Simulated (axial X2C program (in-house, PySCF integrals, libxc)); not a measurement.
**NhC⁺: bond curves with and without spin–orbit coupling**

Aim: find the lowest determinant of NhC⁺, scan the bond at several levels and fit the constants, once spin-free and once with spin–orbit coupling.

The runs use an in-house X2C program for linear molecules on PySCF integrals; all-electron X2C, Nh dyall-v2z, C dyall-v2z.

All values are calculated.

## (1) Set-up

Contents of task.json:

```json
{"zs": [113, 6], "q": 1, "bas": ["dyall-v2z", "dyall-v2z"], "levels": ["PBE0", "HF", "LDA", "PBE"], "cc": false, "r0": 2.03, "npts": 10, "nst": 2, "ntry": 6, "thr": -0.6}
```

Keys: zs atomic numbers; q charge; bas basis sets; levels methods (HF also brings MP2); cc coupled cluster on or off; r0 starting distance in Å; npts points asked for on the curve; nst determinants followed; ntry starts of the search; thr threshold in hartree for freezing inner shells (an s shell follows its p shell).

On the command line:

```sh
> python so2c_b.py task.json out
```

Spin-free means the one-electron spin-free X2C Hamiltonian; two-component (2c) means X2C with spin–orbit coupling and atomic mean-field two-electron Coulomb and Gaunt terms. Basis: Nh dyall-v2z contracted to [12s14p11d7f], C dyall-v2z contracted to [6s5p1d]; Gaussian nuclei, density fitting. Masses: Nh 286.000 u, C 12.000 u.

Notation: σ, π±, δ± give the projection m of an orbital's angular momentum (0, ±1, ±2), α and β its spin, Λ and M_S the sums; ω is the projection of a spinor's total angular momentum and Ω the sum. Logs are in hartree.

The results follow Hamiltonian by Hamiltonian and level by level.

## (2) State search with PBE0

PBE0 moves the distance from 2.030 Å to 2.949 Å and compares determinants there.

Spin-free determinants:

| ΔE (eV) | state | open shells |
| --- | --- | --- |
| 0.00 | M_S = 1, Λ = 1 | beyond closed shells: σα, π+α |
| 0.19 | M_S = 1, Λ = 0 | beyond closed shells: π+α, π-α |
| 0.45 | M_S = 0, Λ = 1 | beyond closed shells: σα, π+β |
| 1.53 | M_S = 0, Λ = 0 | closed shell |
| 1.63 | M_S = 0, Λ = 0 | beyond closed shells: π+β, π-α |
| 1.63 | M_S = 0, Λ = 2 | beyond closed shells: π+α, π+β |
| 6.65 | M_S = 1, Λ = 2 | beyond closed shells: 2 × π+α |

Two-component determinants:

```tsv
ΔE (eV)	state	open shells
0.00	Ω = 2	excess of +ω over −ω: ω = 1/2, ω = 3/2
0.25	Ω = 1	excess of +ω over −ω: ω = -1/2, ω = 3/2
0.39	Ω = 1	excess of +ω over −ω: 2 × ω = 1/2
1.37	Ω = 0	closed shell
1.78	Ω = 0	closed shell
7.46	Ω = 3	excess of +ω over −ω: 2 × ω = 3/2
```

## (3) PBE0, spin-free

State followed: M_S = 1, Λ = 1 (beyond closed shells: σα, π+α). The scan is laid around 2.942 Å, a first estimate of the minimum, and this SCF restarts from the orbitals of the search.

Output at 2.942 Å:

```text
spin-free X2C-1e  PBE0
basis functions 184  fitting functions 987  grid points 5083
iter        total energy     max residual
   1     -48222.135640905     1.78e-01
   2     -48222.135887260     1.21e-04
   3     -48222.135887415     8.75e-05
   4     -48222.135887527     9.79e-06
   5     -48222.135887528     7.76e-06
converged
one-electron -64967.33329357  Coulomb 17359.61200247  exact exchange -180.21063814  xc functional -556.15574245  nuclear repulsion 121.95178416
```

Along the bond, energies from the lowest point:

```csv
R (Å),E (eV),μ (D),HOMO (eV),LUMO (eV),iterations
2.559,0.2339,1.50,-13.36,-10.23,9
2.677,0.1230,1.39,-13.25,-9.99,9
2.765,0.0692,1.29,-13.08,-9.82,9
2.854,0.0341,1.19,-12.92,-9.66,8
2.942,0.0130,1.09,-12.77,-9.50,5
3.045,0.0015,0.97,-12.59,-9.32,8
3.148,0.0000,0.86,-12.43,-9.16,8
3.280,0.0075,0.71,-12.23,-8.95,8
3.442,0.0249,0.54,-12.00,-8.72,8
3.678,0.0562,0.31,-11.70,-8.42,8
```

Dipoles are positive if C is the positive end and refer to the centre of mass.

Outer orbitals at the reference distance:

```json
{"symmetry": "σα", "occupied": "yes", "ε (eV)": "-22.28", "atomic character": "82% C s, 10% Nh d, 5% Nh s"}
{"symmetry": "σβ", "occupied": "yes", "ε (eV)": "-20.84", "atomic character": "94% Nh d, 4% C s"}
{"symmetry": "δ+α", "occupied": "yes", "ε (eV)": "-20.81", "atomic character": "100% Nh d"}
{"symmetry": "δ-α", "occupied": "yes", "ε (eV)": "-20.81", "atomic character": "100% Nh d"}
{"symmetry": "δ+β", "occupied": "yes", "ε (eV)": "-20.80", "atomic character": "100% Nh d"}
{"symmetry": "δ-β", "occupied": "yes", "ε (eV)": "-20.80", "atomic character": "100% Nh d"}
{"symmetry": "π+α", "occupied": "yes", "ε (eV)": "-20.78", "atomic character": "100% Nh d"}
{"symmetry": "π-α", "occupied": "yes", "ε (eV)": "-20.78", "atomic character": "100% Nh d"}
{"symmetry": "π-β", "occupied": "yes", "ε (eV)": "-20.75", "atomic character": "100% Nh d"}
{"symmetry": "π+β", "occupied": "yes", "ε (eV)": "-20.75", "atomic character": "100% Nh d"}
{"symmetry": "σα", "occupied": "yes", "ε (eV)": "-20.68", "atomic character": "90% Nh d, 8% C s"}
{"symmetry": "σβ", "occupied": "yes", "ε (eV)": "-19.94", "atomic character": "81% Nh s, 13% C s, 3% Nh d"}
{"symmetry": "σα", "occupied": "yes", "ε (eV)": "-19.65", "atomic character": "88% Nh s, 7% C s, 4% C p"}
{"symmetry": "σβ", "occupied": "yes", "ε (eV)": "-18.20", "atomic character": "77% C s, 15% Nh s, 4% Nh p"}
{"symmetry": "σα", "occupied": "yes", "ε (eV)": "-12.94", "atomic character": "89% C p, 7% Nh p, 2% Nh s"}
{"symmetry": "π+α", "occupied": "yes", "ε (eV)": "-12.77", "atomic character": "98% C p"}
{"symmetry": "π-α", "occupied": "no", "ε (eV)": "-9.50", "atomic character": "96% C p, 4% Nh p"}
{"symmetry": "σβ", "occupied": "no", "ε (eV)": "-7.73", "atomic character": "61% C p, 35% Nh p, 3% C s"}
{"symmetry": "π-β", "occupied": "no", "ε (eV)": "-7.66", "atomic character": "76% C p, 23% Nh p"}
{"symmetry": "π+β", "occupied": "no", "ε (eV)": "-7.66", "atomic character": "76% C p, 23% Nh p"}
```

PBE0 fields in the half plane through the axis: z from -2.4 to 5.1 Å across, distance from the axis 0.15 to 2.25 Å upwards; Nh lies at z = 0 and C at z = 2.942 Å; the ELF is damped to zero where the density is low.

log10 density (e/bohr³). Ten even steps from ' ' (-5.08 ) to '@' (2.10 ):
```
    ......::::::::::::::......................      
  ....::::::----------::::::::::::::::::::::....    
  ..::::------======------::::------------::::....  
....::----==============----------====------::::....
..::----====++++++++++====----============----::::..
..::--====++**********++========++++++++++==----::..
::::--==++++**######**++++====++++****++++====--::::
::::--==++**##%%@@%%##**++====++****##**++++==----::
```

ELF. Ten even steps from '0' (0.00 ) to '9' (0.96 ):
```
00000000000000000000000000
00000001110000000000000000
00001122221100012222210000
00012334443200025555442100
00123445554310167777775300
00134455555420289889987520
01234555455531499638998730
01245556565531599093999741
```

Re = 3.115 Å, ωe = 129.7 cm⁻¹, ωexe = 2.47 cm⁻¹, Be = 0.1509 cm⁻¹, De = 0.142 eV, μ = 0.89 D.

## (4) HF, spin-free

Output at 2.942 Å:

```text
spin-free X2C-1e  HF
basis functions 184  fitting functions 987  grid points 5083
iter        total energy     max residual
   1     -48206.612059483     3.51e+00
   2     -48206.660960139     2.35e-02
   3     -48206.661627333     1.78e-03
   4     -48206.661714168     9.03e-04
   5     -48206.661733315     4.98e-04
   6     -48206.661738149     3.18e-04
   7     -48206.661739896     1.27e-04
   8     -48206.661740116     5.57e-05
   9     -48206.661740169     3.10e-05
  10     -48206.661740192     7.96e-06
  11     -48206.661740194     2.03e-06
  12     -48206.661740194     6.33e-07
converged
one-electron -64967.43976510  Coulomb 17359.75717448  exact exchange -720.93093374  xc functional 0.00000000  nuclear repulsion 121.95178416
```

No constants are quoted: too few points lie around the minimum for a second fit to confirm the first.

## (5) LDA, spin-free

Output at 2.942 Å:

```text
spin-free X2C-1e  LDA
basis functions 184  fitting functions 987  grid points 5083
iter        total energy     max residual
   1     -48195.554052937     7.17e+00
   2     -48195.585932651     1.09e-01
   3     -48195.585696998     9.12e-03
   4     -48195.586547373     3.98e-03
   5     -48195.586690421     1.08e-03
   6     -48195.586696717     3.29e-04
   7     -48195.586697368     2.93e-05
   8     -48195.586697377     3.18e-06
   9     -48195.586697378     2.81e-06
converged
one-electron -64964.03514148  Coulomb 17355.97281109  exact exchange 0.00000000  xc functional -709.47615115  nuclear repulsion 121.95178416
```

Re = 2.859 Å, ωe = 177.9 cm⁻¹, ωexe = 2.33 cm⁻¹, Be = 0.179 cm⁻¹, De = 0.422 eV, μ = 1.45 D.

## (6) PBE, spin-free

Output at 2.942 Å:

```text
spin-free X2C-1e  PBE
basis functions 184  fitting functions 987  grid points 5083
iter        total energy     max residual
   1     -48224.791552544     1.17e+00
   2     -48224.797492454     1.93e-02
   3     -48224.797359515     5.64e-03
   4     -48224.797766204     5.86e-04
   5     -48224.797767002     5.63e-04
   6     -48224.797769506     6.89e-05
   7     -48224.797769533     3.97e-05
   8     -48224.797769544     5.43e-06
   9     -48224.797769544     1.59e-06
converged
one-electron -64965.92026277  Coulomb 17358.18037503  exact exchange 0.00000000  xc functional -739.00966597  nuclear repulsion 121.95178416
```

Re = 3.091 Å, ωe = 134.0 cm⁻¹, ωexe = 2.18 cm⁻¹, Be = 0.1532 cm⁻¹, De = 0.157 eV, μ = 1.15 D.

## (7) Correlated methods, spin-free

Correlated methods: 6 electrons correlated (frozen shells, counted by type: Nh 6 s, 5 p, 4 d, 2 f; C 1 s), 156 virtual spinors in MP2.

MP2: No constants are quoted: too few points lie around the minimum for a second fit to confirm the first.

## (8) A higher determinant, spin-free

State: M_S = 1, Λ = 0 (beyond closed shells: π+α, π-α).

Output at the reference distance:

```text
spin-free X2C-1e  PBE0
basis functions 184  fitting functions 987  grid points 5083
iter        total energy     max residual
   1     -48222.128592802     1.70e-01
   2     -48222.128830462     1.14e-04
   3     -48222.128830632     1.17e-04
   4     -48222.128830749     1.94e-05
   5     -48222.128830751     5.71e-06
   6     -48222.128830752     3.50e-07
converged
one-electron -64965.44477443  Coulomb 17357.74837001  exact exchange -180.21553584  xc functional -556.16867465  nuclear repulsion 121.95178416
```

| R (Å) | E above the lowest PBE0 point (eV) |
| --- | --- |
| 2.677 | 0.237 |
| 2.765 | 0.222 |
| 2.854 | 0.212 |
| 2.942 | 0.205 |
| 3.045 | 0.200 |
| 3.148 | 0.196 |
| 3.280 | 0.193 |
| 3.442 | 0.191 |
| 3.678 | 0.189 |

No constants are quoted: the lowest point is the long end of the scan.

## (9) The spin-free curves together

Energy (eV) of the followed determinant, spin-free, from each level's lowest point:

| R (Å) | PBE0 | HF | MP2 | LDA | PBE |
| --- | --- | --- | --- | --- | --- |
| 2.559 | 0.234 | 0.502 | 0.426 | 0.088 | 0.212 |
| 2.677 | 0.123 | 0.319 | 0.261 | 0.028 | 0.109 |
| 2.765 | 0.069 | 0.222 | 0.174 | 0.007 | 0.060 |
| 2.854 | 0.034 | 0.150 | 0.111 | 0.000 | 0.028 |
| 2.942 | 0.013 | 0.097 | 0.067 | 0.004 | 0.009 |
| 3.045 | 0.002 | 0.055 | 0.033 | 0.018 | 0.000 |
| 3.148 | 0.000 | 0.028 | 0.013 | 0.039 | 0.000 |
| 3.280 | 0.008 | 0.008 | 0.001 | 0.072 | 0.010 |
| 3.442 | 0.025 | 0.000 | 0.000 | 0.115 | 0.030 |
| 3.678 | 0.056 | 0.004 | 0.012 | 0.175 | 0.066 |

## (10) PBE0, 2c

State followed: Ω = 2 (excess of +ω over −ω: ω = 1/2, ω = 3/2). The scan is laid around 2.942 Å, a first estimate of the minimum, and this SCF restarts from the orbitals of the search.

The SCF at the reference distance of 2.942 Å:

```text
two-component X2C + atomic mean field  PBE0
basis functions 184  fitting functions 987  grid points 5083
iter        total energy     max residual
   1     -48474.461007424     1.72e-01
   2     -48474.461253632     1.16e-04
   3     -48474.461253824     5.71e-05
   4     -48474.461253882     1.49e-05
   5     -48474.461253887     8.83e-06
   6     -48474.461253889     6.31e-06
converged
one-electron -65188.78989670  Coulomb 17397.84877390  exact exchange -181.10299777  xc functional -559.90979306  nuclear repulsion 121.95178416  atomic mean-field constant -64.45912443
```

Along the bond, energies from the lowest point:

```
R (Å)  E (eV)  μ (D)  HOMO (eV)  LUMO (eV)  iterations
2.559  0.1010   2.23     -13.74     -10.79          11
2.677  0.0415   2.10     -13.61     -10.52          11
2.765  0.0159   2.00     -13.46     -10.34          10
2.854  0.0031   1.90     -13.29     -10.18           9
2.942  0.0000   1.79     -13.13     -10.03           6
3.045  0.0055   1.67     -12.95      -9.88           9
3.148  0.0177   1.55     -12.78      -9.77          11
3.280  0.0396   1.41     -12.57      -9.68           9
3.442  0.0708   1.25     -12.33      -9.65           9
3.678  0.1171   1.03     -12.02      -9.65           9
```

Dipoles are positive if C is the positive end and refer to the centre of mass.

Outer spinors at the reference distance:

```csv
ω,occupied,ε (eV),atomic character,λ mixture
1/2,yes,-23.06,"81% Nh d, 17% C s","56% σ, 44% π"
3/2,yes,-22.95,100% Nh d,"80% δ, 20% π"
-3/2,yes,-22.92,100% Nh d,"80% δ, 20% π"
-1/2,yes,-22.92,100% Nh d,"60% π, 40% σ"
1/2,yes,-22.38,"73% C s, 21% Nh d, 4% Nh s","83% σ, 17% π"
-1/2,yes,-20.05,"61% Nh s, 29% C s, 6% Nh d","97% σ, 3% π"
1/2,yes,-19.61,"91% Nh s, 4% C s, 4% C p",100% σ
-1/2,yes,-19.32,"77% Nh d, 18% Nh s, 4% C s","68% σ, 32% π"
-5/2,yes,-19.25,100% Nh d,100% δ
5/2,yes,-19.25,100% Nh d,100% δ
3/2,yes,-19.24,100% Nh d,"80% π, 20% δ"
-3/2,yes,-19.22,100% Nh d,"80% π, 20% δ"
1/2,yes,-19.21,97% Nh d,"61% σ, 39% π"
-1/2,yes,-18.40,"61% C s, 18% Nh s, 18% Nh d","95% σ, 5% π"
1/2,yes,-13.23,"83% C p, 12% Nh p, 2% Nh s","97% σ, 3% π"
3/2,yes,-13.13,99% C p,100% π
-1/2,no,-10.03,"66% C p, 34% Nh p","89% π, 11% σ"
-1/2,no,-9.36,"53% Nh p, 45% C p","67% π, 33% σ"
1/2,no,-9.27,"84% Nh p, 14% C p","74% π, 26% σ"
-3/2,no,-7.84,"92% C p, 7% Nh p",100% π
```

PBE0 fields in the half plane through the axis: z from -2.4 to 5.1 Å across, distance from the axis 0.15 to 2.25 Å upwards; Nh lies at z = 0 and C at z = 2.942 Å; the ELF is damped to zero where the density is low.

log10 density (e/bohr³). Ten even steps from ' ' (-5.12 ) to '@' (2.11 ):
```
    ......::::::::::::::......................      
  ....::::::----------::::::::::::::::::::::....    
....::::------======------::::------------::::....  
..::::----======++======----------======----::::....
..::----====++++++++++====--================--::::..
::::--====++**********++========++++++++++==----::..
::::--==++++**######**++++====++++****++++====--::::
::----==++**##%%@@%%##**++====++****##**++++==--::::
```

ELF. Ten even steps from '0' (0.00 ) to '9' (0.96 ):
```
00000000000000000000000000
00000001110000000000000000
00001122222100002222210000
00012334443210024555442100
00123445554420157778765300
00134555555430289889987520
01244554445531499748998630
01245556565531599093999740
```

Re = 2.931 Å, ωe = 151.3 cm⁻¹, ωexe = 2.26 cm⁻¹, Be = 0.1704 cm⁻¹, De = 0.255 eV, μ = 1.80 D.

## (11) HF, 2c

The SCF at the reference distance of 2.942 Å:

```text
two-component X2C + atomic mean field  HF
basis functions 184  fitting functions 987  grid points 5083
iter        total energy     max residual
   1     -48457.860454131     3.64e+00
   2     -48457.912114819     3.53e-02
   3     -48457.913362494     2.94e-03
   4     -48457.913663232     1.83e-03
   5     -48457.913735125     1.34e-03
   6     -48457.913800253     4.53e-04
   7     -48457.913810078     3.41e-04
   8     -48457.913811850     2.90e-04
   9     -48457.913812954     2.31e-04
  10     -48457.913813619     1.76e-04
  11     -48457.913814162     9.71e-05
  12     -48457.913814359     4.16e-05
  13     -48457.913814404     1.35e-05
  14     -48457.913814411     5.02e-06
  15     -48457.913814412     2.09e-06
converged
one-electron -65187.98156278  Coulomb 17397.05892596  exact exchange -724.48383732  xc functional 0.00000000  nuclear repulsion 121.95178416  atomic mean-field constant -64.45912443
```

No constants are quoted: too few points lie around the minimum for a second fit to confirm the first.

## (12) LDA, 2c

The SCF at the reference distance of 2.942 Å:

```text
two-component X2C + atomic mean field  LDA
basis functions 184  fitting functions 987  grid points 5083
iter        total energy     max residual
   1     -48448.141707196     7.05e+00
   2     -48448.170867470     1.07e-01
   3     -48448.166496753     2.83e-02
   4     -48448.167428959     2.19e-02
   5     -48448.173089920     4.07e-03
   6     -48448.173499004     2.63e-04
   7     -48448.173500298     1.83e-04
   8     -48448.173500459     1.13e-04
   9     -48448.173500647     9.90e-06
  10     -48448.173500648     3.10e-06
converged
one-electron -65185.98887551  Coulomb 17394.71239871  exact exchange 0.00000000  xc functional -714.38968358  nuclear repulsion 121.95178416  atomic mean-field constant -64.45912443
```

Re = 2.675 Å, ωe = 183.6 cm⁻¹, Be = 0.2045 cm⁻¹, De = 0.661 eV, μ = 2.46 D.

## (13) PBE, 2c

The SCF at the reference distance of 2.942 Å:

```text
two-component X2C + atomic mean field  PBE
basis functions 184  fitting functions 987  grid points 5083
iter        total energy     max residual
   1     -48477.484595399     1.22e+00
   2     -48477.490608749     2.36e-02
   3     -48477.489849058     1.22e-02
   4     -48477.491023217     3.35e-03
   5     -48477.491123814     1.71e-03
   6     -48477.491186246     4.87e-04
   7     -48477.491187983     4.88e-05
   8     -48477.491188006     2.50e-05
   9     -48477.491188015     1.74e-06
  10     -48477.491188015     4.28e-07
converged
one-electron -65187.78541936  Coulomb 17396.83489201  exact exchange 0.00000000  xc functional -744.03332039  nuclear repulsion 121.95178416  atomic mean-field constant -64.45912443
```

Re = 2.932 Å, ωe = 144.6 cm⁻¹, ωexe = 2.24 cm⁻¹, Be = 0.1702 cm⁻¹, De = 0.327 eV, μ = 2.20 D.

## (14) MP2, 2c

Correlated methods: 6 electrons correlated (frozen shells, counted by type: Nh 6 s, 5 p, 4 d, 2 f; C 1 s), 148 virtual spinors in MP2.

MP2: Re = 3.259 Å, ωe = 104.9 cm⁻¹, Be = 0.1378 cm⁻¹, De = 0.140 eV.

## (15) A higher determinant, 2c

State: Ω = 1 (excess of +ω over −ω: ω = -1/2, ω = 3/2).

Output at the reference distance:

```text
two-component X2C + atomic mean field  PBE0
basis functions 184  fitting functions 987  grid points 5083
iter        total energy     max residual
   1     -48474.451756405     1.70e-01
   2     -48474.451994965     1.12e-04
   3     -48474.451995148     1.27e-04
   4     -48474.451995286     2.01e-05
   5     -48474.451995302     1.89e-05
   6     -48474.451995311     1.69e-05
   7     -48474.451995322     1.31e-05
   8     -48474.451995332     8.71e-06
   9     -48474.451995337     3.67e-06
  10     -48474.451995338     1.95e-06
converged
one-electron -65186.82690724  Coulomb 17395.90915158  exact exchange -181.10678849  xc functional -559.92011091  nuclear repulsion 121.95178416  atomic mean-field constant -64.45912443
```

| R (Å) | E above the lowest PBE0 point (eV) |
| --- | --- |
| 2.677 | 0.223 |
| 2.765 | 0.233 |
| 2.854 | 0.243 |
| 2.942 | 0.252 |
| 3.045 | 0.261 |
| 3.148 | 0.267 |
| 3.280 | 0.274 |
| 3.442 | 0.281 |
| 3.678 | 0.286 |

No constants are quoted: the lowest point is the short end of the scan.

## (16) The 2c curves together

Energy (eV) of the followed determinant, 2c, from each level's lowest point:

```
R (Å)   PBE0     HF    MP2    LDA    PBE
2.559  0.101  0.359  0.290  0.011  0.092
2.677  0.041  0.226  0.171  0.000  0.038
2.765  0.016  0.154  0.109  0.005  0.015
2.854  0.003  0.101  0.065  0.019  0.003
2.942  0.000  0.062  0.035  0.039  0.000
3.045  0.005  0.032  0.014  0.067  0.005
3.148  0.018  0.013  0.003  0.099  0.016
3.280  0.040  0.002  0.000  0.141  0.036
3.442  0.071  0.000  0.006  0.191  0.065
3.678  0.117  0.010  0.024  0.256  0.106
```

Time for the job: 3.6 min (1 thread of Arm Neoverse N1, shared host); peak memory 0.37 GiB.

## (17) Results

Lowest determinant that the search found at its distance, spin-free: M_S = 1, Λ = 1 (beyond closed shells: σα, π+α).

Lowest determinant that the search found at its distance, 2c: Ω = 2 (excess of +ω over −ω: ω = 1/2, ω = 3/2).

```tsv
Hamiltonian	level	Re (Å)	ωe (cm⁻¹)	De (eV)	μ (D)
spin-free	PBE0	3.115	129.7	0.142	0.89
spin-free	LDA	2.859	177.9	0.422	1.45
spin-free	PBE	3.091	134.0	0.157	1.15
2c	PBE0	2.931	151.3	0.255	1.80
2c	MP2	3.259	104.9	0.140	n/a
2c	LDA	2.675	183.6	0.661	2.46
2c	PBE	2.932	144.6	0.327	2.20
```

Dipoles are positive if C is the positive end and refer to the centre of mass. No constants: spin-free HF (too few points lie around the minimum for a second fit to confirm the first); spin-free MP2 (too few points lie around the minimum for a second fit to confirm the first); 2c HF (too few points lie around the minimum for a second fit to confirm the first).

Time per point (s) on 1 thread of Arm Neoverse N1, shared host (2c runs); the times are rough: PBE0 1.2, MP2 1.5, LDA 0.3, PBE 0.39.

In words: At PBE0, going from spin-free to two-component changes Re by -184 mÅ, ωe by +16.7 %; at least one of these shifts is too large to ignore. It costs about 1.8 times the time. De moves by +0.11 eV; both De rest on single-determinant atoms, which can miss part of an open shell's spin–orbit lowering. 

De refers to Nh+ + C, each in the lowest determinant found, which need not be this curve's own limit. The state is a single determinant with fixed occupations, the lowest that a limited PBE0 search found. De is counted from the lowest determinant-based energies of the atoms at the same level, without counterpoise correction. Density functionals use the spin component along the axis (collinear). With several unpaired electrons one determinant need not be a pure state. At some level an empty orbital lies below a filled one. With the outer-core shells frozen, correlated bond lengths of heavy atoms tend to come out a few hundredths of an ångström too long.
